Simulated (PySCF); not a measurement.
# CH7GeNOSi: core binding energies at several levels of theory, part 2 of 3

PySCF 2.14.0. Atoms count from 0.

## 6. X-ray photoelectron lines: PBE, X2C

What the job is given:

```
{"job": {"kind": "xps", "xc": "PBE"}, "charge": 0, "multiplicity": 1}
O     -0.970832     1.489443     0.846275
C     -1.769034     0.695771     0.403089
N     -1.449216    -0.447658    -0.264018
Si     0.214919    -1.000907    -0.598731
Ge     1.811003     0.508038     0.306875
H     -2.869576     0.848799     0.511873
H     -2.242817    -1.000022    -0.573197
H      0.355236    -1.140180    -2.081789
H      0.354324    -2.371755    -0.015918
H      1.698943     0.576105     1.834917
H      1.707635     1.897142    -0.332194
H      3.199359    -0.082867    -0.045729
```

With the program's defaults for keys left out, this is: delta-SCF UKS PBE, pcX-2 on the ionised atom, pcseg-1 elsewhere, spin-free X2C.

Standard output:

```text
ground state, core basis on atom 0 (O), 153 functions
  cycle   1  E = -2555.63724315  |g| = 9.17e-01
  cycle   2  E = -2553.47668072  |g| = 2.93e+00
  cycle   3  E = -2555.74264470  |g| = 4.69e-01
  cycle   4  E = -2555.77520397  |g| = 3.25e-01
  cycle   5  E = -2555.79735218  |g| = 4.61e-02
  cycle   6  E = -2555.79802846  |g| = 1.95e-02
  cycle   7  E = -2555.79814971  |g| = 4.10e-03
  cycle   8  E = -2555.79815104  |g| = 1.27e-03
  cycle   9  E = -2555.79815266  |g| = 2.25e-04
  E(ground) = -2555.80243387 Eh
hole in O 1s of atom 0
  cycle   1  E = -2535.25056534  |g| = 2.25e+00
  cycle   2  E = -2534.14542750  |g| = 2.56e+00
  cycle   3  E = -2535.81003384  |g| = 7.53e-01
  cycle   4  E = -2535.75764458  |g| = 8.16e-01
  cycle   5  E = -2536.08285670  |g| = 8.63e-02
  cycle   6  E = -2536.08575532  |g| = 3.77e-02
  cycle   7  E = -2536.08692387  |g| = 9.61e-03
  cycle   8  E = -2536.08696884  |g| = 2.74e-03
  cycle   9  E = -2536.08697356  |g| = 3.81e-04
  E(ion) = -2536.09118465 Eh   <S^2> = 0.7577   hole on atom = 1.000   binding energy = 536.370 eV
ground state, core basis on atom 1 (C), 153 functions
  cycle   1  E = -2555.77444006  |g| = 9.63e-02
  cycle   2  E = -2555.76866864  |g| = 1.84e-01
  cycle   3  E = -2555.77459668  |g| = 5.49e-02
  cycle   4  E = -2555.77506039  |g| = 2.64e-02
  cycle   5  E = -2555.77522468  |g| = 2.46e-03
  cycle   6  E = -2555.77522451  |g| = 4.27e-04
  E(ground) = -2555.77954991 Eh
hole in C 1s of atom 1
  cycle   1  E = -2544.46612836  |g| = 1.52e+00
  cycle   2  E = -2541.52952531  |g| = 2.62e+00
  cycle   3  E = -2544.76237179  |g| = 6.09e-01
  cycle   4  E = -2544.92963604  |g| = 4.39e-01
  cycle   5  E = -2544.99065794  |g| = 2.24e-01
  cycle   6  E = -2544.98219000  |g| = 2.62e-01
  cycle   7  E = -2545.01317072  |g| = 2.61e-02
  cycle   8  E = -2545.01346614  |g| = 6.10e-03
  cycle   9  E = -2545.01348711  |g| = 1.41e-03
  cycle  10  E = -2545.01348911  |g| = 3.85e-04
  E(ion) = -2545.01779144 Eh   <S^2> = 0.7656   hole on atom = 1.000   binding energy = 292.842 eV
ground state, core basis on atom 2 (N), 153 functions
  cycle   1  E = -2555.78328363  |g| = 9.26e-02
  cycle   2  E = -2555.78254915  |g| = 6.39e-02
  cycle   3  E = -2555.78160592  |g| = 9.26e-02
  cycle   4  E = -2555.78331742  |g| = 2.44e-02
  cycle   5  E = -2555.78343354  |g| = 8.50e-04
  cycle   6  E = -2555.78343307  |g| = 3.08e-04
  E(ground) = -2555.78774598 Eh
hole in N 1s of atom 2
  cycle   1  E = -2540.20239309  |g| = 1.89e+00
  cycle   2  E = -2535.76246551  |g| = 3.31e+00
  cycle   3  E = -2540.38478210  |g| = 1.00e+00
  cycle   4  E = -2540.48351311  |g| = 1.03e+00
  cycle   5  E = -2540.88108785  |g| = 2.13e-01
  cycle   6  E = -2540.90904845  |g| = 6.41e-02
  cycle   7  E = -2540.91154615  |g| = 1.27e-02
  cycle   8  E = -2540.91163115  |g| = 3.28e-03
  cycle   9  E = -2540.91163692  |g| = 1.28e-03
  cycle  10  E = -2540.91163670  |g| = 2.24e-04
  E(ion) = -2540.91584965 Eh   <S^2> = 0.7591   hole on atom = 1.000   binding energy = 404.685 eV
ground state, core basis on atom 3 (Si), 164 functions
  cycle   1  E = -2555.83893695  |g| = 2.68e-01
  cycle   2  E = -2555.83853739  |g| = 6.67e-02
  cycle   3  E = -2555.83614285  |g| = 1.23e-01
  cycle   4  E = -2555.83896292  |g| = 3.79e-02
  cycle   5  E = -2555.83924869  |g| = 7.84e-03
  cycle   6  E = -2555.83925989  |g| = 1.49e-03
  cycle   7  E = -2555.83925966  |g| = 2.04e-04
  E(ground) = -2555.84344928 Eh
hole in Si 1s of atom 3
  cycle   1  E = -2486.99123185  |g| = 4.42e+00
  cycle   2  E = -2484.95475126  |g| = 2.92e+00
  cycle   3  E = -2484.24239981  |g| = 2.40e+00
  cycle   4  E = -2487.95769005  |g| = 5.17e-01
  cycle   5  E = -2487.95207347  |g| = 5.44e-01
  cycle   6  E = -2488.07999606  |g| = 1.40e-01
  cycle   7  E = -2488.08909967  |g| = 3.93e-02
  cycle   8  E = -2488.08961841  |g| = 2.25e-02
  cycle   9  E = -2488.08982188  |g| = 3.72e-03
  cycle  10  E = -2488.08982990  |g| = 9.00e-04
  cycle  11  E = -2488.08983017  |g| = 1.90e-04
  E(ion) = -2488.09402835 Eh   <S^2> = 0.7515   hole on atom = 1.000   binding energy = 1843.556 eV
hole in Si 2p of atom 3
  cycle   1  E = -2551.57845946  |g| = 1.23e+00
  cycle   2  E = -2549.74838552  |g| = 1.99e+00
  cycle   3  E = -2551.25124470  |g| = 1.17e+00
  cycle   4  E = -2551.87979030  |g| = 2.71e-01
  cycle   5  E = -2551.88396651  |g| = 2.76e-01
  cycle   6  E = -2551.91842557  |g| = 4.52e-02
  cycle   7  E = -2551.91952920  |g| = 1.23e-02
  cycle   8  E = -2551.91961274  |g| = 3.51e-03
  cycle   9  E = -2551.91961771  |g| = 1.77e-03
  cycle  10  E = -2551.91961717  |g| = 3.59e-04
  E(ion) = -2551.92379993 Eh   <S^2> = 0.7517   hole on atom = 1.002   binding energy = 106.659 eV
  2p3/2 = 106.413 eV   2p1/2 = 107.038 eV
```

It took 39 s on 1 thread of Arm Neoverse N1, shared host; peak memory 0.63 GiB.

Binding energies by hole, beside the orbital energy of the ground state; the difference holds orbital relaxation and, for a density functional, its self-interaction error:

| hole | stands for | environment | ΔSCF (eV; 2p as the shell's mean) | −ε (eV) | ⟨S²⟩ |
| --- | --- | --- | --- | --- | --- |
| O1s on O0 | O0 | amide-type carbonyl oxygen | 536.37 | 510.1 | 0.758 |
| C1s on C1 | C1 | amide carbonyl carbon | 292.84 | 271.8 | 0.766 |
| N1s on N2 | N2 | amide-type nitrogen | 404.68 | 381.6 | 0.759 |
| Si1s on Si3 | Si3 | silicon bonded to Ge, N, 2 H | 1843.56 | 1784.1 | 0.751 |
| Si2p on Si3 | Si3 | silicon bonded to Ge, N, 2 H | 106.62 | 94.7 | 0.752 |

With the spin-orbit splitting: Si3 2p3/2 106.41, 2p1/2 107.04 eV. The table gives each 2p level as the mean over the whole 2p shell (two parts 2p3/2, one part 2p1/2), which differs a little from the single hole in the log.

## 7. Core-electron binding energies: HF, X2C

The job, as its differences from that of step 6:

```diff
@@ -1,2 +1,2 @@
-{"job": {"kind": "xps", "xc": "PBE"}, "charge": 0, "multiplicity": 1}
+{"job": {"kind": "xps", "xc": "HF"}, "charge": 0, "multiplicity": 1}
 O     -0.970832     1.489443     0.846275
```

With the program's defaults for keys left out, this is: delta-SCF UKS HF, pcX-2 on the ionised atom, pcseg-1 elsewhere, spin-free X2C.

Standard output:

```text
ground state, core basis on atom 0 (O), 153 functions
  cycle   1  E = -2553.01546389  |g| = 7.68e-01
  cycle   2  E = -2553.09505268  |g| = 6.24e-01
  cycle   3  E = -2553.16326250  |g| = 6.95e-02
  cycle   4  E = -2553.16539836  |g| = 2.34e-02
  cycle   5  E = -2553.16563915  |g| = 7.72e-03
  cycle   6  E = -2553.16568389  |g| = 4.17e-03
  cycle   7  E = -2553.16569608  |g| = 1.48e-03
  cycle   8  E = -2553.16569756  |g| = 4.39e-04
  E(ground) = -2553.16569756 Eh
hole in O 1s of atom 0
  cycle   1  E = -2532.61251106  |g| = 2.20e+00
  cycle   2  E = -2533.12808318  |g| = 1.20e+00
  cycle   3  E = -2533.43683490  |g| = 1.20e-01
  cycle   4  E = -2533.44197448  |g| = 4.08e-02
  cycle   5  E = -2533.44281863  |g| = 1.65e-02
  cycle   6  E = -2533.44313390  |g| = 7.01e-03
  cycle   7  E = -2533.44318676  |g| = 2.82e-03
  cycle   8  E = -2533.44320537  |g| = 1.82e-03
  cycle   9  E = -2533.44321871  |g| = 1.35e-03
  cycle  10  E = -2533.44323160  |g| = 9.57e-04
  cycle  11  E = -2533.44324196  |g| = 3.50e-04
  E(ion) = -2533.44324196 Eh   <S^2> = 0.7734   hole on atom = 1.000   binding energy = 536.675 eV
ground state, core basis on atom 1 (C), 153 functions
  cycle   1  E = -2553.14212085  |g| = 4.49e-02
  cycle   2  E = -2553.14230715  |g| = 2.90e-02
  cycle   3  E = -2553.14245174  |g| = 4.41e-03
  cycle   4  E = -2553.14245620  |g| = 8.16e-04
  cycle   5  E = -2553.14245640  |g| = 3.05e-04
  E(ground) = -2553.14245640 Eh
hole in C 1s of atom 1
  cycle   1  E = -2541.77281194  |g| = 1.48e+00
  cycle   2  E = -2542.04360979  |g| = 8.93e-01
  cycle   3  E = -2542.28653939  |g| = 1.99e-01
  cycle   4  E = -2542.30018936  |g| = 6.45e-02
  cycle   5  E = -2542.30216851  |g| = 2.45e-02
  cycle   6  E = -2542.30308580  |g| = 2.07e-02
  cycle   7  E = -2542.30415208  |g| = 1.83e-02
  cycle   8  E = -2542.30504089  |g| = 1.91e-02
  cycle   9  E = -2542.30312414  |g| = 1.50e-02
  cycle  10  E = -2542.30228261  |g| = 8.11e-03
  cycle  11  E = -2542.30239954  |g| = 5.18e-03
  cycle  12  E = -2542.30250075  |g| = 2.40e-03
  cycle  13  E = -2542.30252676  |g| = 1.16e-03
  cycle  14  E = -2542.30252874  |g| = 4.43e-04
  E(ion) = -2542.30252874 Eh   <S^2> = 0.8322   hole on atom = 1.000   binding energy = 294.969 eV
ground state, core basis on atom 2 (N), 153 functions
  cycle   1  E = -2553.15126079  |g| = 3.37e-02
  cycle   2  E = -2553.15137455  |g| = 8.03e-03
  cycle   3  E = -2553.15138454  |g| = 4.86e-03
  cycle   4  E = -2553.15138900  |g| = 6.38e-04
  cycle   5  E = -2553.15138913  |g| = 2.93e-04
  E(ground) = -2553.15138913 Eh
hole in N 1s of atom 2
  cycle   1  E = -2537.55479931  |g| = 1.85e+00
  cycle   2  E = -2537.94175907  |g| = 1.07e+00
  cycle   3  E = -2538.24957201  |g| = 1.53e-01
  cycle   4  E = -2538.25670791  |g| = 6.91e-02
  cycle   5  E = -2538.25856358  |g| = 1.72e-02
  cycle   6  E = -2538.25895644  |g| = 7.79e-03
  cycle   7  E = -2538.25905778  |g| = 2.94e-03
  cycle   8  E = -2538.25907595  |g| = 1.79e-03
  cycle   9  E = -2538.25908588  |g| = 1.52e-03
  cycle  10  E = -2538.25909681  |g| = 1.39e-03
  cycle  11  E = -2538.25912232  |g| = 1.08e-03
  cycle  12  E = -2538.25915089  |g| = 5.91e-04
  cycle  13  E = -2538.25915464  |g| = 1.67e-04
  E(ion) = -2538.25915464 Eh   <S^2> = 0.7849   hole on atom = 1.000   binding energy = 405.238 eV
ground state, core basis on atom 3 (Si), 164 functions
  cycle   1  E = -2553.20676327  |g| = 7.50e-02
  cycle   2  E = -2553.20700589  |g| = 1.39e-02
  cycle   3  E = -2553.20703176  |g| = 8.02e-03
  cycle   4  E = -2553.20704501  |g| = 1.18e-03
  cycle   5  E = -2553.20704544  |g| = 4.93e-04
  E(ground) = -2553.20704544 Eh
hole in Si 1s of atom 3
  cycle   1  E = -2484.23931705  |g| = 4.32e+00
  cycle   2  E = -2485.18562229  |g| = 1.02e+00
  cycle   3  E = -2485.29674850  |g| = 9.42e-02
  cycle   4  E = -2485.29974762  |g| = 2.08e-02
  cycle   5  E = -2485.29998960  |g| = 5.73e-03
  cycle   6  E = -2485.30002820  |g| = 2.77e-03
  cycle   7  E = -2485.30003987  |g| = 1.53e-03
  cycle   8  E = -2485.30004584  |g| = 7.38e-04
  cycle   9  E = -2485.30004736  |g| = 3.46e-04
  E(ion) = -2485.30004736 Eh   <S^2> = 0.7547   hole on atom = 1.000   binding energy = 1847.844 eV
hole in Si 2p of atom 3
  cycle   1  E = -2548.95356572  |g| = 1.21e+00
  cycle   2  E = -2549.24452256  |g| = 4.15e-01
  cycle   3  E = -2549.28176901  |g| = 3.34e-02
  cycle   4  E = -2549.28249732  |g| = 1.31e-02
  cycle   5  E = -2549.28266416  |g| = 6.33e-03
  cycle   6  E = -2549.28272937  |g| = 3.91e-03
  cycle   7  E = -2549.28275723  |g| = 1.92e-03
  cycle   8  E = -2549.28276669  |g| = 8.10e-04
  cycle   9  E = -2549.28276823  |g| = 2.92e-04
  E(ion) = -2549.28276823 Eh   <S^2> = 0.7608   hole on atom = 1.002   binding energy = 106.785 eV
  2p3/2 = 106.597 eV   2p1/2 = 107.192 eV
```

It took 63 s on 1 thread of Arm Neoverse N1, shared host; peak memory 0.63 GiB.

The holes in one table. −ε is the ground-state orbital energy:

| hole | stands for | environment | ΔSCF (eV; 2p as the shell's mean) | −ε (eV) | ⟨S²⟩ |
| --- | --- | --- | --- | --- | --- |
| O1s on O0 | O0 | amide-type carbonyl oxygen | 536.68 | 559.3 | 0.773 |
| C1s on C1 | C1 | amide carbonyl carbon | 294.97 | 309.4 | 0.832 |
| N1s on N2 | N2 | amide-type nitrogen | 405.24 | 424.4 | 0.785 |
| Si1s on Si3 | Si3 | silicon bonded to Ge, N, 2 H | 1847.84 | 1876.7 | 0.755 |
| Si2p on Si3 | Si3 | silicon bonded to Ge, N, 2 H | 106.80 | 115.7 | 0.761 |

With the spin-orbit splitting: Si3 2p3/2 106.60, 2p1/2 107.19 eV. The table gives each 2p level as the mean over the whole 2p shell (two parts 2p3/2, one part 2p1/2), which differs a little from the single hole in the log.

## 8. Core-electron binding energies: SCAN, X2C

The job, as its differences from that of step 7:

```diff
@@ -1,2 +1,2 @@
-{"job": {"kind": "xps", "xc": "HF"}, "charge": 0, "multiplicity": 1}
+{"job": {"kind": "xps", "basis": "pcX-1"}, "charge": 0, "multiplicity": 1}
 O     -0.970832     1.489443     0.846275
```

Level: delta-SCF UKS SCAN, pcX-1 on the ionised atom, pcseg-1 elsewhere, spin-free X2C.

Standard output:

```text
ground state, core basis on atom 0 (O), 132 functions
  cycle   1  E = -2556.15880058  |g| = 8.65e-01
  cycle   2  E = -2554.92787620  |g| = 2.43e+00
  cycle   3  E = -2556.27054311  |g| = 3.40e-01
  cycle   4  E = -2556.28890887  |g| = 2.12e-01
  cycle   5  E = -2556.29893832  |g| = 2.11e-02
  cycle   6  E = -2556.29907279  |g| = 8.64e-03
  cycle   7  E = -2556.29910621  |g| = 1.86e-03
  cycle   8  E = -2556.29910570  |g| = 6.27e-04
  cycle   9  E = -2556.29910487  |g| = 1.25e-04
  E(ground) = -2556.46898821 Eh
hole in O 1s of atom 0
  cycle   1  E = -2535.72152269  |g| = 2.22e+00
  cycle   2  E = -2535.03239096  |g| = 2.25e+00
  cycle   3  E = -2536.32519951  |g| = 6.85e-01
  cycle   4  E = -2536.35217966  |g| = 6.22e-01
  cycle   5  E = -2536.54507832  |g| = 6.86e-02
  cycle   6  E = -2536.54706616  |g| = 2.24e-02
  cycle   7  E = -2536.54743448  |g| = 4.70e-03
  cycle   8  E = -2536.54745518  |g| = 1.72e-03
  cycle   9  E = -2536.54745793  |g| = 9.25e-04
  cycle  10  E = -2536.54746058  |g| = 5.21e-04
  cycle  11  E = -2536.54746129  |g| = 3.09e-04
  E(ion) = -2536.71930323 Eh   <S^2> = 0.7649   hole on atom = 1.000   binding energy = 537.416 eV
ground state, core basis on atom 1 (C), 132 functions
  cycle   1  E = -2556.29509971  |g| = 3.28e-02
  cycle   2  E = -2556.29495835  |g| = 3.76e-02
  cycle   3  E = -2556.29528631  |g| = 8.04e-03
  cycle   4  E = -2556.29528612  |g| = 8.47e-03
  cycle   5  E = -2556.29530229  |g| = 1.49e-03
  cycle   6  E = -2556.29530393  |g| = 2.72e-04
  E(ground) = -2556.46789195 Eh
hole in C 1s of atom 1
  cycle   1  E = -2544.94143222  |g| = 1.50e+00
  cycle   2  E = -2542.56976656  |g| = 2.30e+00
  cycle   3  E = -2545.24135861  |g| = 6.09e-01
  cycle   4  E = -2545.43999343  |g| = 3.48e-01
  cycle   5  E = -2545.43921795  |g| = 3.43e-01
  cycle   6  E = -2545.46207100  |g| = 2.41e-01
  cycle   7  E = -2545.49016888  |g| = 1.73e-02
  cycle   8  E = -2545.49031810  |g| = 6.61e-03
  cycle   9  E = -2545.49035040  |g| = 1.93e-03
  cycle  10  E = -2545.49035509  |g| = 1.06e-03
  cycle  11  E = -2545.49035941  |g| = 7.97e-04
  cycle  12  E = -2545.49036118  |g| = 3.82e-04
  E(ion) = -2545.66140200 Eh   <S^2> = 0.7785   hole on atom = 1.000   binding energy = 294.060 eV
ground state, core basis on atom 2 (N), 132 functions
  cycle   1  E = -2556.29710626  |g| = 5.69e-02
  cycle   2  E = -2556.29606057  |g| = 8.78e-02
  cycle   3  E = -2556.29771930  |g| = 1.06e-02
  cycle   4  E = -2556.29772696  |g| = 9.43e-03
  cycle   5  E = -2556.29774410  |g| = 2.85e-03
  cycle   6  E = -2556.29774542  |g| = 3.07e-04
  E(ground) = -2556.46866873 Eh
hole in N 1s of atom 2
  cycle   1  E = -2540.68494048  |g| = 1.87e+00
  cycle   2  E = -2539.18604232  |g| = 2.51e+00
  cycle   3  E = -2541.07806883  |g| = 8.50e-01
  cycle   4  E = -2541.18430204  |g| = 7.19e-01
  cycle   5  E = -2541.38530339  |g| = 1.09e-01
  cycle   6  E = -2541.39102475  |g| = 3.09e-02
  cycle   7  E = -2541.39168087  |g| = 5.92e-03
  cycle   8  E = -2541.39170320  |g| = 1.85e-03
  cycle   9  E = -2541.39170757  |g| = 8.67e-04
  cycle  10  E = -2541.39170696  |g| = 2.37e-04
  E(ion) = -2541.56125844 Eh   <S^2> = 0.7654   hole on atom = 1.000   binding energy = 405.651 eV
ground state, core basis on atom 3 (Si), 144 functions
  cycle   1  E = -2556.39414451  |g| = 1.84e-01
  cycle   2  E = -2556.39329104  |g| = 7.76e-02
  cycle   3  E = -2556.39107351  |g| = 1.25e-01
  cycle   4  E = -2556.39441399  |g| = 2.44e-02
  cycle   5  E = -2556.39452060  |g| = 6.32e-03
  cycle   6  E = -2556.39452790  |g| = 3.28e-04
  E(ground) = -2556.52530065 Eh
hole in Si 1s of atom 3
  cycle   1  E = -2487.44398924  |g| = 4.35e+00
  cycle   2  E = -2486.46700049  |g| = 2.50e+00
  cycle   3  E = -2486.27603893  |g| = 1.91e+00
  cycle   4  E = -2488.37656877  |g| = 5.44e-01
  cycle   5  E = -2488.41766396  |g| = 4.34e-01
  cycle   6  E = -2488.50569915  |g| = 1.00e-01
  cycle   7  E = -2488.50985301  |g| = 4.11e-02
  cycle   8  E = -2488.51044350  |g| = 1.42e-02
  cycle   9  E = -2488.51053254  |g| = 3.40e-03
  cycle  10  E = -2488.51054009  |g| = 6.13e-04
  cycle  11  E = -2488.51054023  |g| = 1.46e-04
  E(ion) = -2488.64949800 Eh   <S^2> = 0.7522   hole on atom = 1.000   binding energy = 1846.995 eV
hole in Si 2p of atom 3
  cycle   1  E = -2552.10018054  |g| = 1.23e+00
  cycle   2  E = -2551.34783196  |g| = 1.50e+00
  cycle   3  E = -2552.11401837  |g| = 7.94e-01
  cycle   4  E = -2552.40216973  |g| = 2.54e-01
  cycle   5  E = -2552.41784378  |g| = 1.63e-01
  cycle   6  E = -2552.43082078  |g| = 2.48e-02
  cycle   7  E = -2552.43114576  |g| = 5.89e-03
  cycle   8  E = -2552.43116651  |g| = 1.49e-03
  cycle   9  E = -2552.43116741  |g| = 7.02e-04
  cycle  10  E = -2552.43116787  |g| = 2.80e-04
  E(ion) = -2552.57304363 Eh   <S^2> = 0.7516   hole on atom = 1.002   binding energy = 107.546 eV
  2p3/2 = 107.302 eV   2p1/2 = 107.924 eV
```

Run time: 48 s. Hardware: 1 thread of Arm Neoverse N1, shared host; peak memory 0.63 GiB.

Binding energies by hole, beside the orbital energy of the ground state; the difference holds orbital relaxation and, for a density functional, its self-interaction error:

| hole | stands for | environment | ΔSCF (eV; 2p as the shell's mean) | −ε (eV) | ⟨S²⟩ |
| --- | --- | --- | --- | --- | --- |
| O1s on O0 | O0 | amide-type carbonyl oxygen | 537.42 | 515.9 | 0.765 |
| C1s on C1 | C1 | amide carbonyl carbon | 294.06 | 276.6 | 0.778 |
| N1s on N2 | N2 | amide-type nitrogen | 405.65 | 386.7 | 0.765 |
| Si1s on Si3 | Si3 | silicon bonded to Ge, N, 2 H | 1846.99 | 1794.1 | 0.752 |
| Si2p on Si3 | Si3 | silicon bonded to Ge, N, 2 H | 107.51 | 96.9 | 0.752 |

With the spin-orbit splitting: Si3 2p3/2 107.30, 2p1/2 107.92 eV. The table gives each 2p level as the mean over the whole 2p shell (two parts 2p3/2, one part 2p1/2), which differs a little from the single hole in the log.

(Continued in part 3 of 3.)
